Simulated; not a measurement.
# PtCSe2O: the cost of one run

Computed with an electronic-structure code (DFT PBE+D3(BJ), scalar-relativistic, plane waves, PAW, unless a step's input says otherwise).

3 further runs of the same task are left out: 3 set aside as unsound or not needed.

**1. Starting point**

The structure is trigonal, space group P-3m1 (No. 164). Conventional cell: a = 3.489 Å, b = 3.489 Å, c = 32.000 Å, α = 90.00°, β = 90.00°, γ = 120.00°. Pt (site symmetry -3m) has 6 Se at 2.50 Å in its first shell of neighbours. Around Se (site symmetry 3m) lie 3 Pt at 2.50 Å.

Coordinates:

```
CELL_PARAMETERS angstrom
3.48853 0.00000 0.00000
-1.74427 3.02116 0.00000
0.00000 0.00000 32.00000
ATOMIC_POSITIONS crystal
Pt 0.00000 0.00000 0.50000
Se 0.33333 0.66667 0.54623
Se 0.66667 0.33333 0.45377
```

**5. Plan of the scan**

Atoms count from 1 in the order of the input.

CO is moved over the surface cell; relaxed at each place: the height of the adsorbate's atoms; substrate rigid; the origin of the map has the adsorbate above Se2.

The axes are (1) position of C4 along the first surface vector, from above Se2: 6 values from 0.000 to 0.833, periodic; (2) position of C4 along the second surface vector, from above Se2: 6 values from 0.000 to 0.833, periodic.

Relaxed at each point: the height of the adsorbate's atoms; substrate rigid. Points are written as (first, second).

The two vectors of the plane (Å): (3.706, 0.000, 0.000); (-1.853, 3.210, 0.000).

(The set-up runs are not shown.)

**6. Point (0/6, 0/6) of the map's two axes**

The input, input.yaml:

```yaml
crystal:
  lattice:
    - [3.7062872535, 0.0, 0.0]
    - [-1.8531436268, 3.2097389153, 0.0]
    - [0.0, 0.0, 19.2999257792]
  atoms:
    - { symbol: Pt, position: [0.0, 0.0, 0.275905874] }
    - { symbol: Se, position: [0.3333333333, 0.6666666667, 0.3445570649] }
    - { symbol: Se, position: [0.6666666667, 0.3333333333, 0.207254683] }
    - { symbol: C, position: [0.3333333333, 0.6666666667, 0.4492206798] }
    - { symbol: O, position: [0.3333333333, 0.6666666667, 0.5088064012] }
basis:
  ecutwfc: 420
kpoints:
  mp_grid: { grid: [9, 9, 1] }
hamiltonian:
  xc: pbe
  pseudopotentials: { kind: paw, paw: { folder: soft_1 } }
  dispersion: d3bj
scf:
  occupations: { method: gaussian, width: 0.05 }
output:
  forces: true
  eigenvalues: true
  write_density: true
  write_potential: true
  elf: true
  volumetric_format: npy
relax:
  adjacent_minimum: "off"
  f_tol: 0.025
  max_steps: 16
  constraints: [{ sites: [0, 1, 2] }, { sites: [3, 4], fix: xy }]
efield:
  axis: 3
  dipole_correction: true
  ramp_width: 0.04
```

Started as:

```bash
dft run input.yaml --threads 1 --pin off --max-ram 3072MiB --backend cpu --events-out ev --progress --plain --runs-dir out
```

**Question.** How long does this run take on 1 thread of AMD EPYC 9R45 (Zen 5), shared host, and how much memory does it need?

About 50 s, with a peak of 0.54 GiB.
